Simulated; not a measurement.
# P3W: candidate structures, part 3 of 3

Which of 2 starting structures gives the lowest energy for P3W? Each is relaxed alike.

DFT PBE, scalar-relativistic, plane waves, PAW.

### 9 The relaxation (candidate B)

input.yaml

```yaml
crystal:
  lattice:
    - [3.8623641087, 0.0, 0.0]
    - [0.0, 3.8623641087, 0.0]
    - [0.0, 0.0, 3.8623641087]
  atoms:
    - { symbol: P, position: [0.0, 0.5, 0.5] }
    - { symbol: P, position: [0.5, 0.0, 0.5] }
    - { symbol: P, position: [0.5, 0.5, 0.0] }
    - { symbol: W, position: [0.0, 0.0, 0.0] }
basis:
  ecutwfc: 420
kpoints:
  mp_grid: { grid: [12, 12, 12] }
hamiltonian:
  xc: pbe
scf:
  occupations: { method: gaussian, width: 0.1 }
output:
  forces: true
  stress: true
  eigenvalues: true
relax:
  adjacent_minimum: "off"
  f_tol: 0.01
  max_steps: 80
  cell: { stress_tol: 0.05 }
```

Command:

```sh
$ dft run input.yaml --threads 1 --pin off --max-ram 2560MiB --backend cpu --events-out ev --progress --plain --runs-dir out
```

Log:

```text
Warning: RAYON_NUM_THREADS=1 ignored (pool sized by the plan → 1); use --threads N
Engine: dft, x86_64-unknown-linux-gnu
Pseudopotentials: kind: paw
Pseudopotential: P, paw, valence charge 5, recommended cutoff 420 eV (normal), P.paw
Pseudopotential: W, paw, valence charge 14, recommended cutoff 420 eV (normal), W.paw
Functional definition: PBE
  parameter kappa = 0.804
  parameter beta = 0.06672455060314922
  exchange = pbe_x(kappa = kappa, mu = beta*pi^2/3)
  correlation = pbe_c(beta = beta)
Crystal: 4 atoms, lattice volume = 57.618 Å³
Basis set: ecut = 420 eV, 1141 PW (Γ), exchange–correlation on 54×54×54 points (8 copies of the dense FFT grid, shifted against one another)
Bands: 19, of which v1, the nominal top of the filled ones, is band 15 counted from 1 (14 counted from 0)
Symmetry: 48 space group operations
Space group: Pm-3m (ITA 221), of the structure as read, at distance tolerance 3.9e-5 Å
k-points: 84 of 1728
Non-local potential: P, projectors of the file, l = 0: 2, l = 1: 2, l = 2: 2
Non-local potential: W, projectors of the file, l = 0: 3, l = 1: 2, l = 2: 2, l = 3: 1
PAW form: soft (Blöchl's): semilocal exchange-correlation on the pseudo side does not see the compensation charge
PAW one-centre angular grid: P, 110 points (default); XC on 64 Gauss nodes
PAW one-centre angular grid: W, 590 points (default); XC on 64 Gauss nodes
Initial density: superposition of atomic densities (neutral atoms: chi_scale 0, normalization atom), corrected by the library's trained network
Initial wavefunctions: pseudopotential atomic-orbital guess
Functional: x = pbe(κ = 0.804, μ = 0.2195149727645171), c = pbe(β = 0.06672455060314922)
SCF iter   1: F=—  HF=-12648.677168 eV  |F-HF|=—  |Δ(HF+E_count)|=         —  Δρ=8.29e-3  dr2=1.06e-1  ethr=1.77e-3  ⟨swp⟩=5.8  Hψ=18906  notcnv=0  defer=9
automatic band count: the SCF goes on with 23 bands, as 19 were too few: the levels above may hold too much charge
preconditioner: auto → Kerker (q_TF=auto, 2.433 Å⁻¹)  [metal: Δε(μ)=0.012 eV  Ē_g=9.212 eV  σ=0.100 eV  W_gap=0.07  n_scr=18 (ndim 8)  ℏωp=22.4 eV  f_vac=0.000  D(μ)=3.38/eV (n_scr^D=32)]
SCF iter   2: F=—  HF=-12648.668378 eV  |F-HF|=—  |Δ(HF+E_count)|=   8.79e-3  Δρ=4.88e-3  dr2=3.56e-2  ethr=3.64e-4  ⟨swp⟩=1.0  Hψ=2604  notcnv=0  defer=10
SCF iter   3: F=—  HF=-12648.663563 eV  |F-HF|=—  |Δ(HF+E_count)|=   4.81e-3  Δρ=4.80e-4  dr2=2.04e-4  ethr=1.23e-4  ⟨swp⟩=1.1  Hψ=1846  notcnv=0  defer=10
SCF iter   4: F=—  HF=-12648.663542 eV  |F-HF|=—  |Δ(HF+E_count)|=   2.12e-5  Δρ=1.35e-4  dr2=7.93e-6  ethr=7.04e-7  ⟨swp⟩=2.1  Hψ=2508  notcnv=0  defer=10
SCF iter   5: F=—  HF=-12648.663533 eV  |F-HF|=—  |Δ(HF+E_count)|=   9.30e-6  Δρ=1.74e-5  dr2=1.82e-7  ethr=2.74e-8  ⟨swp⟩=1.8  Hψ=2218  notcnv=0  defer=10
SCF iter   6: F=-12648.663533 eV  HF=-12648.663533 eV  |F-HF|=5.22e-10  |Δ(HF+E_count)|=   1.49e-8  Δρ=4.27e-6  dr2=8.28e-9  ethr=3.45e-10  ⟨swp⟩=8.6  Hψ=8601  notcnv=0
SCF 1 converged in 6 iterations: F = -12648.663533 eV  dr2 = 8.28e-9
relax step   1: F+E_penalty+E_count = -12648.66353295 eV  Δ(F+E_penalty+E_count) = +0.000e0 eV  max|allowed force component| = 2.325e-30 eV/Å  Δτ_max = 0.0000 Å  P = -1.154 GPa  Ω = 57.618 Å³  (6 SCF iters, dr2 threshold 1.00e-7 eV, accepted)
Crystal: 4 atoms, lattice volume = 57.049 Å³
Bands: 23, of which v1, the nominal top of the filled ones, is band 15 counted from 1 (14 counted from 0)
Initial density: handed on by an earlier stage of this run
Initial wavefunctions: those handed on with the density
iter 1 solved again at ethr=1.34e-6 eV; its pass at ethr=3.10e-3 eV (dr2=3.90e-4 eV) is discarded
SCF iter   1: F=—  HF=-12648.665397 eV  |F-HF|=—  |Δ(HF+E_count)|=         —  Δρ=5.34e-4  dr2=3.88e-4  ethr=1.34e-6  ⟨swp⟩=2.0  Hψ=10306  notcnv=0
preconditioner: auto → Kerker (q_TF=auto, 2.437 Å⁻¹)  [metal: Δε(μ)=0.024 eV  Ē_g=9.299 eV  σ=0.100 eV  W_gap=0.14  n_scr=18 (ndim 8)  ℏωp=22.5 eV  f_vac=0.000  D(μ)=3.10/eV (n_scr^D=26)]
SCF iter   2: F=—  HF=-12648.665347 eV  |F-HF|=—  |Δ(HF+E_count)|=   4.98e-5  Δρ=3.08e-4  dr2=1.32e-4  ethr=1.34e-6  ⟨swp⟩=1.0  Hψ=1932  notcnv=0
SCF iter   3: F=—  HF=-12648.665324 eV  |F-HF|=—  |Δ(HF+E_count)|=   2.37e-5  Δρ=3.07e-5  dr2=4.89e-7  ethr=4.56e-7  ⟨swp⟩=1.1  Hψ=1937  notcnv=0
iter 4 did not close the SCF: its close was put off for the readings that it lacked (scf_convergence_deferred on its scf_iter line)
SCF iter   4: F=-12648.665323 eV  HF=-12648.665323 eV  |F-HF|=5.34e-9  |Δ(HF+E_count)|=   1.88e-7  Δρ=8.07e-6  dr2=3.54e-8  ethr=1.69e-9  ⟨swp⟩=2.0  Hψ=2765  notcnv=0
iter 5 did not close the SCF: its close was put off for the readings that it lacked (scf_convergence_deferred on its scf_iter line)
SCF iter   5: F=-12648.665323 eV  HF=-12648.665323 eV  |F-HF|=6.00e-10  |Δ(HF+E_count)|=  7.73e-10  Δρ=1.61e-6  dr2=1.59e-9  ethr=1.22e-10  ⟨swp⟩=2.2  Hψ=2722  notcnv=0
SCF iter   6: F=-12648.665323 eV  HF=-12648.665323 eV  |F-HF|=1.09e-11  |Δ(HF+E_count)|=  6.18e-11  Δρ=2.52e-7  dr2=4.00e-11  ethr=5.47e-12  ⟨swp⟩=1.0  Hψ=4844  notcnv=0
SCF 2 converged in 6 iterations: F = -12648.665323 eV  dr2 = 4.00e-11
relax step   2: F+E_penalty+E_count = -12648.66532345 eV  Δ(F+E_penalty+E_count) = -1.790e-3 eV  max|allowed force component| = 1.034e-30 eV/Å  Δτ_max = 0.0000 Å  P = +0.234 GPa  Ω = 57.049 Å³  energy of the carried Pulay correction = +1.352e-4 eV  (6 SCF iters, dr2 threshold 4.00e-7 eV, accepted)
Crystal: 4 atoms, lattice volume = 57.144 Å³
iter 1 solved again at ethr=4.08e-8 eV; its pass at ethr=3.10e-3 eV (dr2=1.18e-5 eV) is discarded
SCF iter   1: F=—  HF=-12648.665380 eV  |F-HF|=—  |Δ(HF+E_count)|=         —  Δρ=9.02e-5  dr2=1.11e-5  ethr=4.08e-8  ⟨swp⟩=2.0  Hψ=9882  notcnv=0
preconditioner: auto → Kerker (q_TF=auto, 2.437 Å⁻¹)  [metal: Δε(μ)=0.023 eV  Ē_g=9.288 eV  σ=0.100 eV  W_gap=0.13  n_scr=18 (ndim 8)  ℏωp=22.5 eV  f_vac=0.000  D(μ)=3.10/eV (n_scr^D=26)]
SCF iter   2: F=—  HF=-12648.665370 eV  |F-HF|=—  |Δ(HF+E_count)|=   9.89e-6  Δρ=5.17e-5  dr2=3.73e-6  ethr=3.83e-8  ⟨swp⟩=1.0  Hψ=1932  notcnv=0
iter 3 did not close the SCF: its close was put off for the readings that it lacked (scf_convergence_deferred on its scf_iter line)
SCF iter   3: F=-12648.665369 eV  HF=-12648.665369 eV  |F-HF|=4.82e-9  |Δ(HF+E_count)|=   6.67e-7  Δρ=5.08e-6  dr2=1.51e-8  ethr=1.28e-8  ⟨swp⟩=1.1  Hψ=1937  notcnv=0
iter 4 did not close the SCF: its close was put off for the readings that it lacked (scf_convergence_deferred on its scf_iter line)
SCF iter   4: F=-12648.665369 eV  HF=-12648.665369 eV  |F-HF|=9.64e-11  |Δ(HF+E_count)|=   5.88e-9  Δρ=1.40e-6  dr2=9.61e-10  ethr=5.22e-11  ⟨swp⟩=2.0  Hψ=2757  notcnv=0
iter 5 did not close the SCF: its close was put off for the readings that it lacked (scf_convergence_deferred on its scf_iter line)
SCF iter   5: F=-12648.665369 eV  HF=-12648.665369 eV  |F-HF|=1.09e-11  |Δ(HF+E_count)|=  9.09e-12  Δρ=2.51e-7  dr2=3.62e-11  ethr=3.31e-12  ⟨swp⟩=1.9  Hψ=2581  notcnv=0
SCF iter   6: F=-12648.665369 eV  HF=-12648.665369 eV  |F-HF|=3.64e-12  |Δ(HF+E_count)|=  3.64e-12  Δρ=4.36e-8  dr2=1.11e-12  ethr=1.00e-12  ⟨swp⟩=1.0  Hψ=4200  notcnv=0
SCF 3 converged in 6 iterations: F = -12648.665369 eV  dr2 = 1.11e-12
relax step   3: F+E_penalty+E_count = -12648.66536939 eV  Δ(F+E_penalty+E_count) = -4.594e-5 eV  max|allowed force component| = 1.164e-29 eV/Å  Δτ_max = 0.0000 Å  P = -0.003 GPa  Ω = 57.144 Å³  energy of the carried Pulay correction = +1.125e-4 eV  (6 SCF iters, dr2 threshold 1.37e-7 eV, accepted)
Initial wavefunctions: pseudopotential atomic-orbital guess (no wavefunctions were taken with the density)
iter 1 solved again at ethr=1.58e-7 eV; its pass at ethr=3.10e-3 eV (dr2=4.59e-5 eV) is discarded
SCF iter   1: F=—  HF=-12648.665265 eV  |F-HF|=—  |Δ(HF+E_count)|=         —  Δρ=1.26e-5  dr2=1.25e-8  ethr=1.58e-7  ⟨swp⟩=3.0  Hψ=14536  notcnv=0
eigensolver tolerance schedule: the retry pair's looser diagonalisation over-reported the residual by 3664.23 of it (diagonalisation noise at 0.23 of the residual, at the tolerance the schedule requests for it); recorded, not acted on — ethr = c·dr2/N_el stays at c = 1.0e-1
preconditioner: auto → Kerker (q_TF=auto, 2.437 Å⁻¹)  [metal: Δε(μ)=0.024 eV  Ē_g=9.288 eV  σ=0.100 eV  W_gap=0.13  n_scr=18 (ndim 8)  ℏωp=22.5 eV  f_vac=0.000  D(μ)=3.10/eV (n_scr^D=26)]
SCF iter   2: F=—  HF=-12648.665255 eV  |F-HF|=—  |Δ(HF+E_count)|=   9.29e-6  Δρ=6.62e-6  dr2=3.40e-9  ethr=4.32e-11  ⟨swp⟩=2.9  Hψ=3510  notcnv=0
SCF iter   3: F=—  HF=-12648.665255 eV  |F-HF|=—  |Δ(HF+E_count)|=   4.73e-9  Δρ=5.83e-7  dr2=4.27e-11  ethr=1.17e-11  ⟨swp⟩=3.0  Hψ=3160  notcnv=0
iter 4 did not close the SCF: its close was put off for the readings that it lacked (scf_convergence_deferred on its scf_iter line)
SCF iter   4: F=-12648.665255 eV  HF=-12648.665255 eV  |F-HF|=5.46e-12  |Δ(HF+E_count)|=  3.46e-11  Δρ=1.11e-7  dr2=4.46e-12  ethr=1.00e-12  ⟨swp⟩=1.0  Hψ=1932  notcnv=0
iter 5 did not close the SCF: its close was put off for the readings that it lacked (scf_convergence_deferred on its scf_iter line)
SCF iter   5: F=-12648.665255 eV  HF=-12648.665255 eV  |F-HF|=3.64e-12  |Δ(HF+E_count)|=  5.46e-12  Δρ=1.24e-8  dr2=6.79e-14  ethr=1.00e-12  ⟨swp⟩=1.0  Hψ=1932  notcnv=0
iter 6 did not close the SCF: its close was put off for the readings that it lacked (scf_convergence_deferred on its scf_iter line)
SCF iter   6: F=-12648.665255 eV  HF=-12648.665255 eV  |F-HF|=1.82e-12  |Δ(HF+E_count)|=  1.82e-12  Δρ=3.09e-9  dr2=2.72e-15  ethr=1.00e-12  ⟨swp⟩=1.0  Hψ=1932  notcnv=0
iter 7 did not close the SCF: its close was put off for the readings that it lacked (scf_convergence_deferred on its scf_iter line)
SCF iter   7: F=-12648.665255 eV  HF=-12648.665255 eV  |F-HF|=1.82e-12  |Δ(HF+E_count)|=  1.82e-12  Δρ=5.85e-10  dr2=2.69e-16  ethr=1.00e-12  ⟨swp⟩=1.0  Hψ=1932  notcnv=0
SCF iter   8: F=-12648.665255 eV  HF=-12648.665255 eV  |F-HF|=0.00e0  |Δ(HF+E_count)|=  1.82e-12  Δρ=1.73e-10  dr2=9.41e-18  ethr=1.00e-12  ⟨swp⟩=1.0  Hψ=4270  notcnv=0
SCF 4 converged in 8 iterations: F = -12648.665255 eV  dr2 = 9.41e-18
relax step   4: F+E_penalty+E_count = -12648.66525542 eV  Δ(F+E_penalty+E_count) = +1.140e-4 eV  max|allowed force component| = 6.245e-30 eV/Å  Δτ_max = 0.0000 Å  P = -0.006 GPa  Ω = 57.144 Å³  stress off target by 5.64e-3 GPa  SCF on the basis re-selected at this cell (its energy is not comparable with the rows above)  (8 SCF iters)
basis re-selected at this cell: Δ(F+E_penalty+E_count) = +1.140e-4 eV, ΔP = -0.003 GPa vs the last step (what re-selecting the basis moved, of the pressure what is left beyond the Pulay correction that the steps carried, after the strain that the cell walked since its last selection, with what the two solves' SCF thresholds leave and, on support functions, any second-order correction that the steps lacked; it is no measure of the basis error at this ecutwfc). This SCF's stress stands 5.64e-3 GPa from its target on what of the cell is left free (relax.cell.stress_tol is 5.00e-2 GPa) and its largest allowed force component is 6.25e-30 eV/Å (relax.f_tol is 1.00e-2 eV/Å): within both
SCF converged after 8 iterations
Free energy (F): -12648.665255 eV
Harris-Foulkes:  -12648.665255 eV  (|F-HF|=0.00e0)
Internal energy: -12648.649751 eV  (E = F + TS)
E sigma→0 (E₀):  -12648.657503 eV
Entropy (-TS):   -0.015504 eV (-3.876 meV/atom)
Fermi energy:    15.233756 eV
--- Per-component energies (eV) ---
  E_band       = -62.943967
  E_kinetic    = 663.566360
  E_local      = -1010.220006  (includes V_loc(G=0)·N_el)
  E_nonlocal   = 103.128522
  E_hartree    = 375.491158
  E_xc         = -452.123095
  E_vxc        = -422.550916  (∫ρ·V_xc dr)
  E_paw        = -10270.562689  (= ΣΔE_a)
  E_vpaw       = -147.850193  (= ΣTr[D̂ρ^β])
  E_aug_tail   = -0.000051  (compensation charges beyond the density's cutoff)
  E_ewald      = -2057.929951
  E_smearing   = -0.015504  (= −TS)
  E_closure    = 0.000000  (closes the sum)
  Σ components = -12648.665255   (vs F -12648.665255, Δ=0.00e0)
--- Forces (eV/Å), atoms counted from 1 ---
  atom   1  P     -0.00000000    -0.00000000     0.00000000
  atom   2  P     -0.00000000    -0.00000000    -0.00000000
  atom   3  P     -0.00000000     0.00000000    -0.00000000
  atom   4  W     -0.00000000    -0.00000000     0.00000000
  max |Σ_I F_I| component: 1.71e-29 eV/Å
--- Stress (GPa, compression-positive) ---
       -0.005643      -0.000000      -0.000000
       -0.000000      -0.005643       0.000000
       -0.000000       0.000000      -0.005643
  P = ⅓ Tr σ = -0.0056 GPa (-0.056 kbar)
--- Band table (eV; the first three rows and the last of 84) ---
  k-point 0: bands = ["-59.1285", "-23.3885", "-23.3885", "-23.3885", "-0.8145", "6.3924", "6.3924", "9.1952", "9.1952", "9.1952", "13.7583", "13.7583", "13.7583", "14.3863", "15.1817", "15.1817", "15.2842", "15.2842", "15.2842", "18.9217", "18.9217", "18.9217", "22.8491"]
  k-point 1: bands = ["-59.1284", "-23.3906", "-23.3883", "-23.3883", "-0.7445", "6.0579", "6.4492", "9.1979", "9.1979", "9.4287", "13.4862", "13.4862", "13.7815", "14.0202", "14.6499", "15.2637", "15.6935", "15.6935", "16.4695", "18.6290", "18.6341", "18.6341", "22.7145"]
  k-point 2: bands = ["-59.1283", "-23.3965", "-23.3878", "-23.3878", "-0.5364", "5.2906", "6.6170", "9.2021", "9.2021", "9.9556", "12.8736", "13.0527", "13.0527", "13.8462", "15.1190", "15.7414", "16.4873", "16.4873", "17.6697", "17.8944", "18.0684", "18.0684", "22.3660"]
  k-point 83: bands = ["-59.1272", "-23.4124", "-23.4124", "-23.4124", "3.8656", "3.8656", "3.8656", "6.6556", "8.4863", "8.4863", "8.4863", "13.3981", "15.4811", "15.4811", "16.7232", "16.7232", "16.7232", "19.5847", "19.5847", "19.5847", "19.9033", "19.9033", "24.9888"]
--- Relaxed structure (3 steps of the walk, 3 accepted, 1 SCFs on fresh bases) ---
  F+E_penalty+E_count = -12648.66525542 eV   max|allowed force component| = 6.245e-30 eV/Å   (the final SCF, on the basis selected at the relaxed cell)
  cell:  # Å, volume = 57.1440 Å³
    - [3.8517385147729812, 9.830267424476516e-35, 1.2839532962581572e-34]
    - [9.830267424476516e-35, 3.8517385147729812, 0.0]
    - [1.2839532962581572e-34, 0.0, 3.8517385147729812]
  atoms:
    - { symbol: P, position: [2.597084284311449e-37, 0.5000000000000001, 0.5000000000000001] }
    - { symbol: P, position: [0.5000000000000001, -1.6231776776971514e-37, 0.5000000000000001] }
    - { symbol: P, position: [0.5000000000000001, 0.5000000000000001, 5.68112187193872e-38] }
    - { symbol: W, position: [2.597084284312068e-37, 1.298542142157132e-37, 5.681121871938692e-38] }
```

Run time: 13 s. Hardware: 1 thread of Intel Xeon 6975P-C (Granite Rapids), shared host; peak memory 0.46 GiB.

Step by step:

```csv
step,E - E(step 1) (eV/cell),largest force component (eV/Å),pressure (GPa),volume (Å³)
1,0.0000,0.0000,-1.15,57.62
2,-0.0018,0.0000,0.23,57.05
3,-0.0018,0.0000,0.00,57.14
4,-0.0017,0.0000,-0.01,57.14
```

Step 1 is the start. Step 4 repeats the geometry before it on a plane-wave basis chosen anew for that cell, so its energy need not be comparable with the rows above.

|  | before | after | change |
| --- | --- | --- | --- |
| a (Å) | 3.862 | 3.852 | -0.3 % |
| b (Å) | 3.862 | 3.852 | -0.3 % |
| c (Å) | 3.862 | 3.852 | -0.3 % |
| volume (Å³/atom) | 14.40 | 14.29 | -0.8 % |
| shortest distance (Å) | 2.731 | 2.724 | -0.3 % |
| space group (0.01 Å) | Pm-3m | Pm-3m | same |

The run keeps the 48 symmetry operations of the start, so it could not have lowered the symmetry.

### 10 Changing settings: dispersion d3bjatm

input.yaml

```yaml
crystal:
  lattice:
    - [3.8517385148, 0.0, 0.0]
    - [0.0, 3.8517385148, 0.0]
    - [0.0, 0.0, 3.8517385148]
  atoms:
    - { symbol: P, position: [0.0, 0.5, 0.5] }
    - { symbol: P, position: [0.5, 0.0, 0.5] }
    - { symbol: P, position: [0.5, 0.5, 0.0] }
    - { symbol: W, position: [0.0, 0.0, 0.0] }
basis:
  ecutwfc: 420
kpoints:
  mp_grid: { grid: [12, 12, 12] }
hamiltonian:
  xc: pbe
  dispersion: d3bjatm
scf:
  occupations: { method: gaussian, width: 0.1 }
output:
  forces: true
  eigenvalues: true
  stress: true
```

Command:

```sh
$ dft run input.yaml --threads 1 --pin off --max-ram 2560MiB --backend cpu --events-out ev --progress --plain --runs-dir out
```

Log, cut to the lines that bear on the results:

```text
Warning: RAYON_NUM_THREADS=1 ignored (pool sized by the plan → 1); use --threads N
[...]
[... 4 set-up lines as earlier in the session ...]
[...]
Crystal: 4 atoms, lattice volume = 57.144 Å³
[...]
  atom   1  P      0.00000000     0.00000000     0.00000000
  atom   2  P      0.00000000    -0.00000000    -0.00000000
  atom   3  P     -0.00000000    -0.00000000     0.00000000
  atom   4  W     -0.00000000     0.00000000    -0.00000000
[...]
--- Stress (GPa, compression-positive) ---
       -5.423302       0.000000       0.000000
        0.000000      -5.423302       0.000000
        0.000000       0.000000      -5.423302
  P = ⅓ Tr σ = -5.4233 GPa (-54.233 kbar)
--- Band table (eV; the first three rows and the last of 84) ---
[... band rows left out ...]
[...]
```

It took 3.1 s on 1 thread of Intel Xeon 6975P-C (Granite Rapids), shared host; peak memory 0.44 GiB.

```csv
run,ending,energy change,pressure (GPa),gap (eV),force (eV/Å),cycles,time
step 9,converged,0,0.0,0.00,0.00,-,13 s
variant,converged,-511.7 meV/atom (offset of the dispersion model),-5.4,0.00,0.00,6,3.1 s
```

Changing the dispersion term moves the energy by -511.7 meV/atom, and the pressure goes from 0.0 to -5.4 GPa. The dispersion term adds attraction between atoms and pulls the pressure down.

### 11 Results

The summary covers parts 1 to 3.

Formation energies count from the elements, computed with the same settings in runs not shown here.

| candidate | start | space group at the end | atoms | volume (Å³/atom) | energy above the lowest (meV/atom) | gap on the mesh (eV) | formation energy (eV/atom) |
| --- | --- | --- | --- | --- | --- | --- | --- |
| A | Li3N type (P6/mmm, No. 191) | P6/mmm | 4 | 19.68 | 0.0 | 0.00 | +0.360 |
| B | Cu3Au (L1_2) type (Pm-3m, No. 221) | Pm-3m | 4 | 14.29 | 437.0 | 0.00 | +0.797 |

**Reading.** A (P6/mmm) is lowest, 437 meV/atom under B. The ranking holds among these candidates alone. The lowest formation energy here, +0.36 eV/atom, is positive, so the elements lie lower than the structures tried; another structure of the compound can lie lower. The runs treat W without spin-orbit coupling.
